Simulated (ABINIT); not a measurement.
The system is Hf2N.

```xyz
3
Lattice="3.0802 0.0000 0.0000 -1.5401 2.6675 0.0000 0.0000 0.0000 5.8821" Properties=species:S:1:pos:R:3 pbc="T T T"
Hf    0.0000    0.0000    4.3965
Hf    0.0000    0.0000    1.4856
N     1.5401    0.8892    2.9411
```

The cell was built by a generator and needn't be a form met in nature.

| Item | Value |
| --- | --- |
| Program | ABINIT 10.8.3 (patched build) |
| Task | single point |
| Functional | PBE |
| Potentials or basis | JTH PAW PBE v2.0 |
| Cutoff | 707 eV |
| k mesh | 10 × 10 × 5 |
| Occupations | fermi-dirac, width 0.05 eV |
| Spin | no spin polarisation |

On this cell: pressure -0.8 GPa; largest force 0.067 eV/Å; band gap on the k mesh none (metal or under the smearing width).

The same run follows on a disturbed copy (atoms moved at random, drawn with an rms of 0.05 Å):

```xyz
3
Lattice="3.0802 0.0000 0.0000 -1.5401 2.6675 0.0000 0.0000 0.0000 5.8821" Properties=species:S:1:pos:R:3 pbc="T T T"
Hf    0.0318    0.0312    4.4336
Hf   -0.0286    0.0328    1.4753
N     1.5056    0.9365    2.8820
```

Question: What changes?

Answer: The energy (extrapolated to zero smearing) moves by +13.8 meV/atom; pressure -1.9 GPa; largest force 0.994 eV/Å; band gap on the k mesh none (metal or under the smearing width).

Forces in eV/Å, atoms in the order of the input:
```
Hf  -0.101  0.022 -0.989
Hf  -0.057  0.048  0.519
N    0.158 -0.070  0.469
```

Stress tensor (GPa, compression positive):
```
-1.21  0.28 -1.17
 0.28 -0.83 -0.07
-1.17 -0.07 -3.70
```

Of two timed runs behind this (PBE single point; inputs of 3 atoms), the shorter took 83 s of wall time and the longer 9.1 min, on one thread of Arm Neoverse V1. Launch command: `abinit run.abi > log 2>&1`. The hosts were shared, so the times are rough.
